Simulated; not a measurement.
# Ba3Al: the cost of one run

Computed with an electronic-structure code (DFT r2SCAN, scalar-relativistic, plane waves, PAW, unless a step's input says otherwise).

## (1) The starting structure

Symmetry: P6_3/mmc, No. 194, hexagonal system. Conventional cell: a = 5.155 Å, b = 5.155 Å, c = 4.189 Å, α = 90.00°, β = 90.00°, γ = 120.00°. Around Al (site symmetry -6m2) lie 12 Cu at 2.58 Å. Cu (site symmetry mm2) has 8 Cu at 2.56 to 2.60 Å and 4 Al at 2.58 Å as nearest neighbours.

Coordinates:

```
CELL_PARAMETERS angstrom
5.15514 0.00000 0.00000
-2.57757 4.46448 0.00000
0.00000 0.00000 4.18873
ATOMIC_POSITIONS crystal
Al 0.66667 0.33333 0.25000
Al 0.33333 0.66667 0.75000
Cu 0.33093 0.16546 0.75000
Cu 0.83454 0.16546 0.75000
Cu 0.83454 0.66907 0.75000
Cu 0.66907 0.83454 0.25000
Cu 0.16546 0.83454 0.25000
Cu 0.16546 0.33093 0.25000
```

It goes back to an entry of the Materials Project, which need not be the stable form.

This cell was relaxed beforehand with the same method: volume 12.05 Å³/atom, gap on the mesh none (metal).

## (2) Cu → Ba: the starting cell

Ba3Al starts from the relaxed positions of AlCu3, with all lengths scaled by 1.312, a guess from tabulated radii.

## (3) Probe: one point at the start (Ba3Al)

File input.yaml:

```yaml
crystal:
  lattice:
    - [6.7612473188, 0.0, 0.0]
    - [-3.3806236594, 5.8554119394, 0.0]
    - [0.0, 0.0, 5.4937421333]
  atoms:
    - { symbol: Al, position: [0.6666666667, 0.3333333333, 0.25] }
    - { symbol: Al, position: [0.3333333333, 0.6666666667, 0.75] }
    - { symbol: Ba, position: [0.3309267939, 0.1654633969, 0.75] }
    - { symbol: Ba, position: [0.8345366031, 0.1654633969, 0.75] }
    - { symbol: Ba, position: [0.8345366031, 0.6690732061, 0.75] }
    - { symbol: Ba, position: [0.6690732061, 0.8345366031, 0.25] }
    - { symbol: Ba, position: [0.1654633969, 0.8345366031, 0.25] }
    - { symbol: Ba, position: [0.1654633969, 0.3309267939, 0.25] }
basis:
  ecutwfc: 500
kpoints:
  mp_grid: { grid: [3, 3, 4] }
hamiltonian:
  xc: r2scan
scf:
  occupations: { method: gaussian, width: 0.1 }
output:
  forces: true
  stress: true
  eigenvalues: true
```

Run with:

```console
dft run input.yaml --threads 2 --pin off --max-ram 5120MiB --backend cpu --events-out ev --progress --plain --runs-dir out
```

**Question.** How long does this run take on 2 threads of Oxide Virtual Turin-like (Zen 5), shared host, and how much memory does it need?

About 6.6 s, with a peak of 1 GiB.
